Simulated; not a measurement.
# CrMo3: a scan of the volume

The task, for CrMo3: follow energy and moments against volume.

Method: DFT PBEsol, scalar-relativistic, plane waves, PAW.

## 1. The starting structure

The structure is cubic, space group Pm-3m (No. 221). Conventional cell: a = 3.878 Å, b = 3.878 Å, c = 3.878 Å, α = 90.00°, β = 90.00°, γ = 90.00°. Around Mo (site symmetry 4/mmm) lie 8 Mo at 2.74 Å and 4 Cr at 2.74 Å. Cr (site symmetry m-3m) is surrounded by 12 Mo at 2.74 Å.

As a file:

```
Mo Cr
1.0
     3.87848    0.00000    0.00000
     0.00000    3.87848    0.00000
     0.00000    0.00000    3.87848
Mo Cr
3 1
Direct
  0.00000 0.50000 0.50000
  0.50000 0.00000 0.50000
  0.50000 0.50000 0.00000
  0.00000 0.00000 0.00000
```

This cell was relaxed beforehand with the same method: volume 14.59 Å³/atom, gap on the mesh none (metal).

The structure is invented: a known structure type filled with these elements, not a reported compound.

## 2. V/V0 = 0.8, start: large parallel starting moments

input.yaml reads:

```yaml
crystal:
  lattice:
    - [3.6004619109, 0.0, 0.0]
    - [0.0, 3.6004619109, 0.0]
    - [0.0, 0.0, 3.6004619109]
  atoms:
    - { symbol: Mo, position: [0.0, 0.5, 0.5] }
    - { symbol: Mo, position: [0.5, 0.0, 0.5] }
    - { symbol: Mo, position: [0.5, 0.5, 0.0] }
    - { symbol: Cr, position: [0.0, 0.0, 0.0], spin: 4.5 }
basis:
  ecutwfc: 420
kpoints:
  mp_grid: { grid: [12, 12, 12] }
hamiltonian:
  xc: pbesol
scf:
  occupations: { method: gaussian, width: 0.1 }
  lower_state_search: "off"
output:
  forces: true
  stress: true
  eigenvalues: true
  populations: true
magnetization:
  spin_polarized: true
```

Command:

```sh
$ dft run input.yaml --threads 2 --pin off --max-ram 4096MiB --backend cpu --events-out ev --progress --plain --runs-dir out
```

Log, shortened:

```text
Warning: RAYON_NUM_THREADS=2 ignored (pool sized by the plan → 2); use --threads N
[...]
Pseudopotentials: kind: paw
Pseudopotential: Mo, paw, valence charge 14, recommended cutoff 420 eV (normal), Mo.paw
Pseudopotential: Cr, paw, valence charge 14, recommended cutoff 420 eV (normal), Cr.paw
Functional definition: PBEsol
[...]
Crystal: 4 atoms, lattice volume = 46.674 Å³
Basis set: ecut = 420 eV, 925 PW (Γ), exchange–correlation on 50×50×50 points (8 copies of the dense FFT grid, shifted against one another)
Bands: 37, of which v1, the nominal top of the filled ones, is band 28 counted from 1 (27 counted from 0)
Symmetry: 48 space group operations
Space group: Pm-3m (ITA 221), of the structure as read, at distance tolerance 3.6e-5 Å
Magnetic group: BNS 221.92 (UNI 1594), of the structure as read, at distance tolerance 3.6e-5 Å
k-points: 84 of 1728
[...]
WARN: the starting moments were not kept: the SCF closed with an absolute magnetisation of 7.3e-6 μB, where they sum to 4.5 μB in size (1 site). That is at most 0.1 of that sum. Measured as dr2_m measures the in/out step, that magnetisation stands 6.3e-12 eV from none, at or under the [...]
Free energy (F): -18037.074038 eV
[...]
E sigma→0 (E₀):  -18037.063077 eV
Entropy (-TS):   -0.021922 eV (-5.480 meV/atom)
Fermi energy:    26.188298 eV
[...]
--- Forces (eV/Å), atoms counted from 1 ---
  atom   1  Mo     0.00000000    -0.00000000     0.00000000
  atom   2  Mo    -0.00000000    -0.00000000    -0.00000000
  atom   3  Mo    -0.00000000    -0.00000000    -0.00000000
  atom   4  Cr    -0.00000000     0.00000000    -0.00000000
[...]
--- Stress (GPa, compression-positive) ---
       87.751224       0.000000      -0.000000
       -0.000000      87.751224       0.000000
        0.000000       0.000000      87.751224
  P = ⅓ Tr σ = 87.7512 GPa (877.512 kbar)
--- Band table (eV; the first three rows and the last of 168) ---
[...]
--- Löwdin populations: 4 sites ---
  site symbol       q [e]    m [muB]
     0     Mo     13.9963    -0.0000
     1     Mo     13.9963    -0.0000
     2     Mo     13.9963    -0.0000
     3     Cr     13.7975    -0.0000
  spilling = 0.003815 (of n_electrons = 56.000000)
```

Run time: 31 s. Hardware: 2 threads of Arm Neoverse N1, shared host; peak memory 0.48 GiB.

Read-out: -4509.2658 eV/atom at zero smearing, pressure 87.75 GPa and no gap on the mesh. The moments have vanished. The log warns that the starting moments were lost.

## 3. V/V0 = 0.86, start: large parallel starting moments

Changes to input.yaml since step 2:

```diff
@@ -2,5 +2,5 @@
   lattice:
-    - [3.6004619109, 0.0, 0.0]
-    - [0.0, 3.6004619109, 0.0]
-    - [0.0, 0.0, 3.6004619109]
+    - [3.6883124876, 0.0, 0.0]
+    - [0.0, 3.6883124876, 0.0]
+    - [0.0, 0.0, 3.6883124876]
   atoms:
```

Command:

```sh
$ dft run input.yaml --threads 2 --pin off --max-ram 4096MiB --backend cpu --events-out ev --progress --plain --runs-dir out
```

Log, shortened:

```text
Warning: RAYON_NUM_THREADS=2 ignored (pool sized by the plan → 2); use --threads N
[...]
[... 4 set-up lines as earlier in the session ...]
[...]
Crystal: 4 atoms, lattice volume = 50.175 Å³
Basis set: ecut = 420 eV, 949 PW (Γ), exchange–correlation on 50×50×50 points (8 copies of the dense FFT grid, shifted against one another)
[...]
WARN: the starting moments were not kept: the SCF closed with an absolute magnetisation of 6.7e-6 μB, where they sum to 4.5 μB in size (1 site). That is at most 0.1 of that sum. Measured as dr2_m measures the in/out step, that magnetisation stands 2.9e-11 eV from none, at or under the [...]
  atom   3  Mo     0.00000000    -0.00000000     0.00000000
  atom   4  Cr    -0.00000000     0.00000000     0.00000000
[...]
--- Stress (GPa, compression-positive) ---
       51.853136      -0.000000       0.000000
       -0.000000      51.853136       0.000000
       -0.000000       0.000000      51.853136
  P = ⅓ Tr σ = 51.8531 GPa (518.531 kbar)
--- Band table (eV; the first three rows and the last of 168) ---
[...]
--- Löwdin populations: 4 sites ---
  site symbol       q [e]    m [muB]
     0     Mo     13.9917    -0.0000
     1     Mo     13.9917    -0.0000
     2     Mo     13.9917    -0.0000
     3     Cr     13.7914    -0.0000
  spilling = 0.004167 (of n_electrons = 56.000000)
```

It took 36 s on 2 threads of Arm Neoverse N1, shared host; peak memory 0.49 GiB.

Read-out: -4509.6418 eV/atom at zero smearing, pressure 51.85 GPa and no gap on the mesh. The moments have vanished. The log warns that the starting moments were lost.

## 4. V/V0 = 0.92, start: large parallel starting moments

Changes to input.yaml since step 3:

```diff
@@ -2,5 +2,5 @@
   lattice:
-    - [3.6883124876, 0.0, 0.0]
-    - [0.0, 3.6883124876, 0.0]
-    - [0.0, 0.0, 3.6883124876]
+    - [3.7721663307, 0.0, 0.0]
+    - [0.0, 3.7721663307, 0.0]
+    - [0.0, 0.0, 3.7721663307]
   atoms:
```

Command:

```sh
$ dft run input.yaml --threads 2 --pin off --max-ram 4096MiB --backend cpu --events-out ev --progress --plain --runs-dir out
```

Log, shortened:

```text
Warning: RAYON_NUM_THREADS=2 ignored (pool sized by the plan → 2); use --threads N
[...]
[... 4 set-up lines as earlier in the session ...]
[...]
Crystal: 4 atoms, lattice volume = 53.675 Å³
Basis set: ecut = 420 eV, 1021 PW (Γ), exchange–correlation on 54×54×54 points (8 copies of the dense FFT grid, shifted against one another)
[...]
WARN: the starting moments were not kept: the SCF closed with an absolute magnetisation of 1.8e-5 μB, where they sum to 4.5 μB in size (1 site). That is at most 0.1 of that sum. Measured as dr2_m measures the in/out step, that magnetisation stands 2.4e-10 eV from none, at or under the [...]
  atom   3  Mo     0.00000000     0.00000000    -0.00000000
  atom   4  Cr    -0.00000000    -0.00000000    -0.00000000
[...]
--- Stress (GPa, compression-positive) ---
       25.201731       0.000000       0.000000
        0.000000      25.201731      -0.000000
       -0.000000      -0.000000      25.201731
  P = ⅓ Tr σ = 25.2017 GPa (252.017 kbar)
--- Band table (eV; the first three rows and the last of 168) ---
[...]
--- Löwdin populations: 4 sites ---
  site symbol       q [e]    m [muB]
     0     Mo     13.9865     0.0000
     1     Mo     13.9865     0.0000
     2     Mo     13.9865     0.0000
     3     Cr     13.7875    -0.0000
  spilling = 0.004518 (of n_electrons = 56.000000)
```

Run time: 38 s. Hardware: 2 threads of Arm Neoverse N1, shared host; peak memory 0.5 GiB.

This run gives -4509.8487 eV/atom at zero smearing, pressure 25.20 GPa and no gap on the mesh. The moments have vanished. The log warns that the starting moments were lost.

## 5. V/V0 = 0.96, start: large parallel starting moments

Changes to input.yaml since step 4:

```diff
@@ -2,5 +2,5 @@
   lattice:
-    - [3.7721663307, 0.0, 0.0]
-    - [0.0, 3.7721663307, 0.0]
-    - [0.0, 0.0, 3.7721663307]
+    - [3.8260617027, 0.0, 0.0]
+    - [0.0, 3.8260617027, 0.0]
+    - [0.0, 0.0, 3.8260617027]
   atoms:
```

Command:

```sh
$ dft run input.yaml --threads 2 --pin off --max-ram 4096MiB --backend cpu --events-out ev --progress --plain --runs-dir out
```

Log, shortened:

```text
Warning: RAYON_NUM_THREADS=2 ignored (pool sized by the plan → 2); use --threads N
[...]
[... 4 set-up lines as earlier in the session ...]
[...]
Crystal: 4 atoms, lattice volume = 56.009 Å³
Basis set: ecut = 420 eV, 1045 PW (Γ), exchange–correlation on 54×54×54 points (8 copies of the dense FFT grid, shifted against one another)
[...]
WARN: the starting moments were not kept: the SCF closed with an absolute magnetisation of 2.1e-5 μB, where they sum to 4.5 μB in size (1 site). That is at most 0.1 of that sum. Measured as dr2_m measures the in/out step, that magnetisation stands 1.5e-10 eV from none, at or under the [...]
  atom   3  Mo     0.00000000     0.00000000    -0.00000000
  atom   4  Cr    -0.00000000     0.00000000     0.00000000
[...]
--- Stress (GPa, compression-positive) ---
       11.325834      -0.000000      -0.000000
       -0.000000      11.325834       0.000000
        0.000000       0.000000      11.325834
  P = ⅓ Tr σ = 11.3258 GPa (113.258 kbar)
--- Band table (eV; the first three rows and the last of 168) ---
[...]
--- Löwdin populations: 4 sites ---
  site symbol       q [e]    m [muB]
     0     Mo     13.9828     0.0000
     1     Mo     13.9828     0.0000
     2     Mo     13.9828     0.0000
     3     Cr     13.7866    -0.0000
  spilling = 0.004735 (of n_electrons = 56.000000)
```

It took 41 s on 2 threads of Arm Neoverse N1, shared host; peak memory 0.51 GiB.

This run gives -4509.9144 eV/atom at zero smearing, pressure 11.33 GPa and no gap on the mesh. The moments have vanished. The log warns that the starting moments were lost.

## 6. V/V0 = 1.04, start: large parallel starting moments

Changes to input.yaml since step 5:

```diff
@@ -2,5 +2,5 @@
   lattice:
-    - [3.8260617027, 0.0, 0.0]
-    - [0.0, 3.8260617027, 0.0]
-    - [0.0, 0.0, 3.8260617027]
+    - [3.9295185053, 0.0, 0.0]
+    - [0.0, 3.9295185053, 0.0]
+    - [0.0, 0.0, 3.9295185053]
   atoms:
```

Command:

```sh
$ dft run input.yaml --threads 2 --pin off --max-ram 4096MiB --backend cpu --events-out ev --progress --plain --runs-dir out
```

Log, shortened:

```text
[...]
SCF converged after 19 iterations
Magnetization: 1.1031 μB (28.5515 up, 27.4485 down)
Absolute magnetization: 1.2825 μB (∫|ρ↑−ρ↓|, with the PAW one-centre terms)
Spin contamination: 0.1171 ħ² per cell (⟨S²⟩ above its minimum at these occupations)
[...]
       -8.233011      -0.000000       0.000000
       -0.000000      -8.233011       0.000000
        0.000000       0.000000      -8.233011
  P = ⅓ Tr σ = -8.2330 GPa (-82.330 kbar)
--- Band table (eV; the first three rows and the last of 168) ---
[...]
--- Löwdin populations: 4 sites ---
  site symbol       q [e]    m [muB]
     0     Mo     13.9830    -0.0395
     1     Mo     13.9830    -0.0395
     2     Mo     13.9830    -0.0395
     3     Cr     13.7568     1.2119
  spilling = 0.005251 (of n_electrons = 56.000000)
```

Wall time 49 s (2 threads of Arm Neoverse N1, shared host); peak memory 0.53 GiB.

This run gives -4509.9165 eV/atom at zero smearing, pressure -8.23 GPa and no gap on the mesh. Site moments in spheres: Cr +1.10 μB; cell moment 1.10 μB.

(Part 1 of 3 ends here.)
